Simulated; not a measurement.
# TlBi2: the cost of one run

Computed with an electronic-structure code (DFT r²SCAN, scalar-relativistic, plane waves, PAW (the target; the first runs use scalar-relativistic PBE), unless a step's input says otherwise).

**1. The structure to begin with**

It takes space group P6/mmm (No. 191, hexagonal). The conventional cell has a = 5.709 Å, b = 5.709 Å, c = 3.394 Å, α = 90.00°, β = 90.00°, γ = 120.00°. Tl (site symmetry 6/mmm) has 2 Tl at 3.39 Å and 12 Bi at 3.71 Å as nearest neighbours. Around Bi (site symmetry -6m2) lie 5 Bi at 3.30 to 3.39 Å and 6 Tl at 3.71 Å.

Coordinates:

```
Tl Bi
1.0
     5.70866    0.00000    0.00000
    -2.85433    4.94385    0.00000
     0.00000    0.00000    3.39376
Tl Bi
1 2
Direct
  0.00000 0.00000 0.00000
  0.66667 0.33333 0.50000
  0.33333 0.66667 0.50000
```

**2. Relaxing cell and atoms (PBE, 4×4×6 mesh)**

Input file input.yaml:

```yaml
crystal:
  lattice:
    - [5.7086645028, 0.0, 0.0]
    - [-2.8543322514, 4.9438484811, 0.0]
    - [0.0, 0.0, 3.39375558]
  atoms:
    - { symbol: Tl, position: [0.0, 0.0, 0.0] }
    - { symbol: Bi, position: [0.66666667, 0.33333333, 0.5] }
    - { symbol: Bi, position: [0.33333333, 0.66666667, 0.5] }
basis:
  ecutwfc: 420
  ecutrho_ratio: 4
kpoints:
  mp_grid: { grid: [4, 4, 6] }
hamiltonian:
  xc: pbe
scf:
  occupations: { method: gaussian, width: 0.05 }
output:
  forces: true
  stress: true
  eigenvalues: true
relax:
  f_tol: 0.03
  max_steps: 60
  cell: { stress_tol: 0.3 }
```

The run is started by

```console
$ dft run input.yaml --threads 2 --pin off --max-ram 5120MiB --backend cpu --events-out ev --progress --plain --runs-dir out
```

**Question.** How long does this run take on 2 threads of Arm Neoverse V1, shared host, and how much memory does it need?

About 4 s, with a peak of 0.38 GiB.
